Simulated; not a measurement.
**C₄H₇NOS: geometry**

Wanted for C₄H₇NOS: geometry.

Computed with an electronic-structure code (the levels named in each step, unless a step's input says otherwise).

**1. The structure to begin with**

Bond lengths: C1–C2 1.490 Å, C2–C3 1.363 Å, C3–S4 1.720 Å, S4–C5 1.729 Å, C2–N6 1.361 Å, C5–N6 1.283 Å, C1–H8 1.089 Å, C1–H9 1.086 Å, C1–H10 1.088 Å, C3–H11 1.071 Å, C5–H12 1.072 Å, O7–H13 0.958 Å, O7–H14 0.971 Å. Angles (14 of 18 angles, heavy atoms first): C1–C2–C3 126.3°, C1–C2–N6 120.0°, C3–C2–N6 113.7°, C2–C3–S4 111.0°, C3–S4–C5 88.0°, S4–C5–N6 115.0°, C2–N6–C5 112.3°, C2–C1–H8 110.3°, C2–C1–H9 109.6°, C2–C1–H10 110.5°, C2–C3–H11 128.5°, S4–C3–H11 120.5°, S4–C5–H12 121.1°, N6–C5–H12 123.9°.

As a file:

```xyz
14

C     1.8297    0.8897   -0.9831
C     0.8404    0.1394   -0.1595
C     1.1257   -0.7713    0.8142
S    -0.3146   -1.3909    1.5206
C    -1.2080   -0.3733    0.4456
N    -0.4930    0.3416   -0.3449
O    -1.0910    2.2441   -2.4199
H     2.3964    1.5780   -0.3580
H     1.3099    1.4595   -1.7476
H     2.5307    0.2041   -1.4549
H     2.0844   -1.1061    1.1529
H    -2.2794   -0.3594    0.4587
H    -1.7420    1.8069   -2.9708
H    -0.9594    1.6728   -1.6458
```

**2. A rough first relaxation, PBE-D4/def2-SVP**

Input file input.yaml:

```yaml
crystal:
  periodic: [false, false, false]
  atoms:
    - { symbol: C, position_ang: [1.82973, 0.88974, -0.98315] }
    - { symbol: C, position_ang: [0.84037, 0.13935, -0.15945] }
    - { symbol: C, position_ang: [1.12569, -0.77129, 0.81415] }
    - { symbol: S, position_ang: [-0.31463, -1.39093, 1.52061] }
    - { symbol: C, position_ang: [-1.20796, -0.37329, 0.44565] }
    - { symbol: "N", position_ang: [-0.49299, 0.34162, -0.34495] }
    - { symbol: O, position_ang: [-1.09097, 2.24414, -2.41988] }
    - { symbol: H, position_ang: [2.39638, 1.57799, -0.35796] }
    - { symbol: H, position_ang: [1.30986, 1.45948, -1.74765] }
    - { symbol: H, position_ang: [2.53067, 0.2041, -1.45489] }
    - { symbol: H, position_ang: [2.08443, -1.10613, 1.15286] }
    - { symbol: H, position_ang: [-2.27944, -0.35941, 0.45868] }
    - { symbol: H, position_ang: [-1.74198, 1.80687, -2.97082] }
    - { symbol: H, position_ang: [-0.95942, 1.6728, -1.64581] }
basis:
  gaussian: { orbitals: def2-SVP }
hamiltonian:
  xc: pbe
  dispersion: d4
relax:
  f_tol: 0.03
  max_steps: 200
```

The run is started by

```bash
dft run input.yaml --threads 4 --pin off --max-ram 10240MiB --backend cpu --events-out ev --progress --plain --runs-dir out
```

What it wrote:

```text
Warning: RAYON_NUM_THREADS=4 ignored (pool sized by the plan → 4); use --threads N
The last accepted step is kept in <dir> (removed where the run ends without a failure and the disk answers)
Engine: dft, aarch64-unknown-linux-gnu
Functional definition: PBE
  parameter kappa = 0.804
  parameter beta = 0.06672455060314922
  exchange = pbe_x(kappa = kappa, mu = beta*pi^2/3)
  correlation = pbe_c(beta = beta)
1558 factors; their error is unknown
mean field evaluation 1: about -18590.6142 eV, gradient 9.3e1 eV
mean field evaluation 2: about -18457.8829 eV, gradient 2.3e2 eV
mean field evaluation 4: about -18609.4436 eV, gradient 2.8e1 eV
mean field evaluation 8: about -18611.1822 eV, gradient 6.8e-1 eV
mean field evaluation 16: about -18611.0962 eV, gradient 2.8e-3 eV
mean field -18611.09622513 eV, -683.9451712195 hartree, gradient 2.5e-5 eV, S^2 0.000000; 0 other end points of the search recorded, 0 dependent functions left out
the calculation of the forces begins
reference -18611.09626152 eV, -683.9451725568 hartree; 31, 31 occupied and 106, 106 virtual orbitals, 1558 factors
relax step   1: F+E_penalty+E_count = -18611.44193082 eV  Δ(F+E_penalty+E_count) = +0.000e0 eV  max|allowed force component| = 1.157e0 eV/Å  Δτ_max = 0.0000 Å  (33 SCF iters, accepted)
these checks for a lower state are left out or cut short: starts, cluster_reference, orbital_swaps, neighbouring_geometries, increment
1558 factors; their error is unknown
mean field -18611.23065957 eV, -683.9501115939 hartree, gradient 1.2e-5 eV, S^2 0.000000; 0 other end points of the search recorded, 0 dependent functions left out
the calculation of the forces begins
reference -18611.23069660 eV, -683.9501129546 hartree; 31, 31 occupied and 106, 106 virtual orbitals, 1558 factors
relax step   2: F+E_penalty+E_count = -18611.57540014 eV  Δ(F+E_penalty+E_count) = -1.335e-1 eV  max|allowed force component| = 7.643e-1 eV/Å  Δτ_max = 0.1952 Å  (32 SCF iters, accepted)
these checks for a lower state are left out or cut short: starts, cluster_reference, orbital_swaps, neighbouring_geometries, increment
1558 factors; their error is unknown
mean field evaluation 32: about -18611.2536 eV, gradient 3.8e-1 eV
mean field -18611.25396171 eV, -683.9509679319 hartree, gradient 1.3e-5 eV, S^2 0.000000; 0 other end points of the search recorded, 0 dependent functions left out
the calculation of the forces begins
reference -18611.25399878 eV, -683.9509692942 hartree; 31, 31 occupied and 106, 106 virtual orbitals, 1558 factors
relax step   3: F+E_penalty+E_count = -18611.59892803 eV  Δ(F+E_penalty+E_count) = -2.353e-2 eV  max|allowed force component| = 1.079e0 eV/Å  Δτ_max = 0.1943 Å  (32 SCF iters, accepted)
these checks for a lower state are left out or cut short: starts, cluster_reference, orbital_swaps, neighbouring_geometries, increment
1558 factors; their error is unknown
mean field -18611.27627096 eV, -683.9517877815 hartree, gradient 9.7e-6 eV, S^2 0.000000; 0 other end points of the search recorded, 0 dependent functions left out
the calculation of the forces begins
reference -18611.27630778 eV, -683.9517891346 hartree; 31, 31 occupied and 106, 106 virtual orbitals, 1558 factors
relax step   4: F+E_penalty+E_count = -18611.62241949 eV  Δ(F+E_penalty+E_count) = -2.349e-2 eV  max|allowed force component| = 5.876e-1 eV/Å  Δτ_max = 0.0815 Å  (34 SCF iters, accepted)
these checks for a lower state are left out or cut short: starts, cluster_reference, orbital_swaps, neighbouring_geometries, increment
1558 factors; their error is unknown
mean field -18611.28952175 eV, -683.9522747390 hartree, gradient 1.1e-5 eV, S^2 0.000000; 0 other end points of the search recorded, 0 dependent functions left out
the calculation of the forces begins
reference -18611.28955839 eV, -683.9522760857 hartree; 31, 31 occupied and 106, 106 virtual orbitals, 1558 factors
relax step   5: F+E_penalty+E_count = -18611.63670873 eV  Δ(F+E_penalty+E_count) = -1.429e-2 eV  max|allowed force component| = 2.617e-1 eV/Å  Δτ_max = 0.2000 Å  (32 SCF iters, accepted)
these checks for a lower state are left out or cut short: starts, cluster_reference, orbital_swaps, neighbouring_geometries, increment
1558 factors; their error is unknown
mean field -18611.29112918 eV, -683.9523338111 hartree, gradient 1.1e-5 eV, S^2 0.000000; 0 other end points of the search recorded, 0 dependent functions left out
the calculation of the forces begins
reference -18611.29116575 eV, -683.9523351551 hartree; 31, 31 occupied and 106, 106 virtual orbitals, 1558 factors
relax step   6: F+E_penalty+E_count = -18611.63838423 eV  Δ(F+E_penalty+E_count) = -1.676e-3 eV  max|allowed force component| = 3.731e-1 eV/Å  Δτ_max = 0.1298 Å  (32 SCF iters, accepted)
these checks for a lower state are left out or cut short: starts, cluster_reference, orbital_swaps, neighbouring_geometries, increment
1558 factors; their error is unknown
mean field evaluation 64: about -18611.2918 eV, gradient 9.7e-6 eV
mean field -18611.29182029 eV, -683.9523592090 hartree, gradient 9.7e-6 eV, S^2 0.000000; 0 other end points of the search recorded, 0 dependent functions left out
the calculation of the forces begins
reference -18611.29185685 eV, -683.9523605524 hartree; 31, 31 occupied and 106, 106 virtual orbitals, 1558 factors
relax step   7: F+E_penalty+E_count = -18611.63922854 eV  Δ(F+E_penalty+E_count) = -8.443e-4 eV  max|allowed force component| = 3.447e-1 eV/Å  Δτ_max = 0.0095 Å  (35 SCF iters, accepted)
these checks for a lower state are left out or cut short: starts, cluster_reference, orbital_swaps, neighbouring_geometries, increment
1558 factors; their error is unknown
mean field -18611.29569573 eV, -683.9525016289 hartree, gradient 9.6e-6 eV, S^2 0.000000; 0 other end points of the search recorded, 0 dependent functions left out
the calculation of the forces begins
reference -18611.29573224 eV, -683.9525029705 hartree; 31, 31 occupied and 106, 106 virtual orbitals, 1558 factors
relax step   8: F+E_penalty+E_count = -18611.64321909 eV  Δ(F+E_penalty+E_count) = -3.991e-3 eV  max|allowed force component| = 1.129e-1 eV/Å  Δτ_max = 0.0386 Å  (34 SCF iters, accepted)
these checks for a lower state are left out or cut short: starts, cluster_reference, orbital_swaps, neighbouring_geometries, increment
1558 factors; their error is unknown
mean field -18611.29625495 eV, -683.9525221796 hartree, gradient 9.8e-6 eV, S^2 0.000000; 0 other end points of the search recorded, 0 dependent functions left out
the calculation of the forces begins
reference -18611.29629142 eV, -683.9525235199 hartree; 31, 31 occupied and 106, 106 virtual orbitals, 1558 factors
relax step   9: F+E_penalty+E_count = -18611.64388616 eV  Δ(F+E_penalty+E_count) = -6.671e-4 eV  max|allowed force component| = 2.234e-2 eV/Å  Δτ_max = 0.0220 Å  (34 SCF iters, accepted)
1558 factors; their error is unknown
mean field evaluation 96: about -18611.2963 eV, gradient 7.7e-4 eV
mean field -18611.29625495 eV, -683.9525221796 hartree, gradient 1.7e-5 eV, S^2 0.000000; 1 other end points of the search recorded, 0 dependent functions left out
the calculation of the forces begins
reference -18611.29629142 eV, -683.9525235199 hartree; 31, 31 occupied and 106, 106 virtual orbitals, 1558 factors
Total energy: -18611.64392263 eV, -683.9652987312 hartree
Atom 0 at     1.704056     0.945007    -1.041301 Å, force    -0.001025     0.015720     0.019496 eV/Å
Atom 1 at     0.773788     0.151983    -0.166926 Å, force    -0.000754     0.020624    -0.022342 eV/Å
Atom 2 at     1.126731    -0.794741     0.781452 Å, force    -0.006866    -0.009490     0.004802 eV/Å
Atom 3 at    -0.279333    -1.440201     1.553294 Å, force    -0.000079     0.003383     0.003372 eV/Å
Atom 4 at    -1.264319    -0.405368     0.561365 Å, force     0.002245    -0.011227    -0.004909 eV/Å
Atom 5 at    -0.590757     0.350324    -0.272062 Å, force    -0.005539     0.008723     0.012597 eV/Å
Atom 6 at    -0.977633     2.279277    -2.353547 Å, force    -0.007554     0.012219     0.020021 eV/Å
Atom 7 at     2.345591     1.620557    -0.439034 Å, force     0.009162    -0.014871     0.005091 eV/Å
Atom 8 at     1.094201     1.569683    -1.724645 Å, force     0.003747    -0.016348    -0.007952 eV/Å
Atom 9 at     2.373302     0.286425    -1.630698 Å, force    -0.004189     0.006034    -0.003902 eV/Å
Atom 10 at     2.130332    -1.136573     1.061098 Å, force    -0.000779     0.002205    -0.003524 eV/Å
Atom 11 at    -2.360476    -0.408511     0.648265 Å, force     0.002958    -0.005010     0.004714 eV/Å
Atom 12 at    -1.006298     1.648079    -3.095739 Å, force    -0.002047    -0.017153    -0.010209 eV/Å
Atom 13 at    -1.039445     1.669097    -1.574132 Å, force     0.010722     0.005192    -0.017257 eV/Å
Dipole moment:     0.176239    -0.638403     0.276406 e Å
```

It took 30 s on 4 threads of Arm Neoverse N1, shared host; peak memory 0.19 GiB.

The steps of the relaxation:

| step | energy from step 1 (eV) | largest force component (eV/Å) |
| --- | --- | --- |
| 1 | 0.0000 | 1.1572 |
| 2 | -0.1335 | 0.7643 |
| 3 | -0.1570 | 1.0786 |
| 4 | -0.1805 | 0.5876 |
| 5 | -0.1948 | 0.2617 |
| 6 | -0.1965 | 0.3731 |
| 7 | -0.1973 | 0.3447 |
| 8 | -0.2013 | 0.1129 |
| 9 | -0.2020 | 0.0223 |

Step 1 is the start.

Before: Bond lengths: C1–C2 1.490 Å, C2–C3 1.363 Å, C3–S4 1.720 Å, S4–C5 1.729 Å, C2–N6 1.361 Å, C5–N6 1.283 Å, C1–H8 1.089 Å, C1–H9 1.086 Å, C1–H10 1.088 Å, C3–H11 1.071 Å, C5–H12 1.072 Å, O7–H13 0.958 Å, O7–H14 0.971 Å. Angles (14 of 18 angles, heavy atoms first): C1–C2–C3 126.3°, C1–C2–N6 120.0°, C3–C2–N6 113.7°, C2–C3–S4 111.0°, C3–S4–C5 88.0°, S4–C5–N6 115.0°, C2–N6–C5 112.3°, C2–C1–H8 110.3°, C2–C1–H9 109.6°, C2–C1–H10 110.5°, C2–C3–H11 128.5°, S4–C3–H11 120.5°, S4–C5–H12 121.1°, N6–C5–H12 123.9°.

After: Bond lengths: C1–C2 1.503 Å, C2–C3 1.386 Å, C3–S4 1.729 Å, S4–C5 1.739 Å, C2–N6 1.383 Å, C5–N6 1.311 Å, C1–H8 1.109 Å, C1–H9 1.109 Å, C1–H10 1.109 Å, C3–H11 1.096 Å, C5–H12 1.100 Å, O7–H13 0.975 Å, O7–H14 0.992 Å. Angles (14 of 18 angles, heavy atoms first): C1–C2–C3 126.9°, C1–C2–N6 119.4°, C3–C2–N6 113.7°, C2–C3–S4 110.7°, C3–S4–C5 89.1°, S4–C5–N6 114.5°, C2–N6–C5 112.1°, C2–C1–H8 111.3°, C2–C1–H9 108.4°, C2–C1–H10 111.7°, C2–C3–H11 128.4°, S4–C3–H11 120.9°, S4–C5–H12 121.2°, N6–C5–H12 124.3°.

(Part 1 of 2 ends here.)
